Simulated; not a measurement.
This script for the interaction energy of a dimer with the counterpoise correction of Br2 with the DFT code, driven from Python holds a mistake.

The script, `run_dimer.py`:
```python
"""Interaction energy of two Br2 molecules, with the counterpoise correction."""

import dft as az

FIRST = [
    ("Br", (0.0, 0.0, -1.115)),
    ("Br", (0.0, 0.0, 1.115)),
]
SECOND = [
    ("Br", (-2.7588, 2.4683, 0.4955)),
    ("Br", (-3.3407, 1.1686, 2.2117)),
]

def energy(atoms, ghosts=()):
    molecule = az.Crystal.molecule()
    for symbol, xyz in atoms:
        molecule = molecule.atom(symbol, xyz)
    calc = (
        molecule
        .basis(gaussian="def2-SVPD")
        .functional("r2SCAN")
    )
    deck = calc.input()
    if ghosts:
        deck = deck.set(az.key.basis.gaussian.ghost_atoms, [{"symbol": s, "position_ang": list(xyz)} for s, xyz in ghosts])
    return az.Session.from_dict(deck).plan().execute().report["free_energy_ev"]

# monomers in their own basis and in the basis of the dimer
both = energy(FIRST + SECOND)
alone = energy(FIRST) + energy(SECOND)
ghosted = energy(FIRST, SECOND) + energy(SECOND, FIRST)
print(f"dimer {both:.6f} eV")
print(f"interaction, uncorrected   {23.060548 * (both - alone):8.3f} kcal/mol")
print(f"interaction, counterpoise  {23.060548 * (both - ghosted):8.3f} kcal/mol")
print(f"basis-set superposition    {23.060548 * (alone - ghosted):8.3f} kcal/mol")
```

Running `python run_dimer.py` prints:
```text
Traceback (most recent call last):
  File "run_dimer.py", line 29, in <module>
    both = energy(FIRST + SECOND)
  File "run_dimer.py", line 20, in energy
    .basis(gaussian="def2-SVPD")
     ^^^^^
AttributeError: 'Crystal' object has no attribute 'basis'
```

Find the fault and give the corrected script.

The fault: settings are called on the crystal, without .calculation(). The correction:

```diff
--- before
+++ after
@@ -18,3 +18,3 @@
     calc = (
-        molecule
+        molecule.calculation()
         .basis(gaussian="def2-SVPD")
```

After the fix:

Running `python run_dimer.py` prints:
```text
dimer -280149.926712 eV
interaction, uncorrected     -0.668 kcal/mol
interaction, counterpoise    -0.096 kcal/mol
basis-set superposition       0.572 kcal/mol
```

Total energies depend on the basis set; only differences at equal settings carry meaning. The dimer is a generated trial pose of unrelaxed monomers, not a minimum, so the figure is no binding energy, and the basis set is small. This level lacks the dispersion part of the attraction (electrostatics and induction are there), which can decide the sign where the interaction is weak. Wall time of the script: 66 s on 1 thread of Arm Neoverse N1 (shared host), peak memory 0.35 GiB.
